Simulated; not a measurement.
# AuCl2: the cost of one run

Method: DFT PBE, scalar-relativistic, plane waves, PAW.

2 further runs of the same task are left out: 1 that didn't finish, 1 set aside as unsound or not needed.

## (1) The structure to begin with

It takes space group P-62m (No. 189, hexagonal). The conventional cell has a = 7.487 Å, b = 7.487 Å, c = 4.378 Å, α = 90.00°, β = 90.00°, γ = 120.00°. Au (site symmetry -6) is surrounded by 9 Cl at 2.83 to 3.15 Å. Au (site symmetry -62m) is surrounded by 9 Cl at 2.91 to 3.08 Å. Cl (site symmetry m2m) is surrounded by 4 Au at 2.83 to 2.91 Å. Around Cl (site symmetry m2m) lie 5 Au at 3.08 to 3.15 Å.

Structure file:

```xyz
9
Lattice="7.4868 0.0000 0.0000 -3.7434 6.4838 0.0000 0.0000 0.0000 4.3784" Properties=species:S:1:pos:R:3 pbc="T T T"
Au    0.0000    4.3225    0.0000
Au    3.7434    2.1613    0.0000
Au    0.0000    0.0000    2.1892
Cl    1.9167    0.0000    0.0000
Cl    2.7851    4.8239    0.0000
Cl   -0.9583    1.6599    0.0000
Cl    4.4098    0.0000    2.1892
Cl    1.5385    2.6648    2.1892
Cl   -2.2049    3.8190    2.1892
```

(A quick probe on a coarse mesh, which set the mesh and smearing, is not shown.)

## (3) Coarse relaxation

Contents of input.yaml:

```yaml
crystal:
  lattice:
    - [7.4867935249, 0.0, 0.0]
    - [-3.7433967625, 6.4837533855, 0.0]
    - [0.0, 0.0, 4.3784433905]
  atoms:
    - { symbol: Au, position: [0.3333333333, 0.6666666667, 0.0], spin: 0.31 }
    - { symbol: Au, position: [0.6666666667, 0.3333333333, 0.0], spin: 0.31 }
    - { symbol: Au, position: [0.0, 0.0, 0.5], spin: 0.37 }
    - { symbol: Cl, position: [0.256005, 0.0, 0.0], spin: 0.35 }
    - { symbol: Cl, position: [0.743995, 0.743995, 0.0], spin: 0.35 }
    - { symbol: Cl, position: [0.0, 0.256005, 0.0], spin: 0.35 }
    - { symbol: Cl, position: [0.589005, 0.0, 0.5], spin: 0.38 }
    - { symbol: Cl, position: [0.410995, 0.410995, 0.5], spin: 0.38 }
    - { symbol: Cl, position: [0.0, 0.589005, 0.5], spin: 0.38 }
basis:
  ecutwfc: 420
kpoints:
  mp_grid: { grid: [3, 3, 4] }
hamiltonian:
  xc: pbe
scf:
  occupations: { method: gaussian, width: 0.1 }
  lower_state_search: "off"
output:
  forces: true
  stress: true
  eigenvalues: true
  populations: true
magnetization:
  spin_polarized: true
relax:
  adjacent_minimum: "off"
  f_tol: 0.04
  max_steps: 70
  cell: { stress_tol: 0.4 }
```

The run is started by

```console
$ dft run input.yaml --threads 1 --pin off --max-ram 2560MiB --backend cpu --events-out ev --progress --plain --runs-dir out
```

**Question.** How long does this run take on 1 thread of Arm Neoverse V2, shared host, and how much memory does it need?

About 13 min, with a peak of 0.66 GiB.
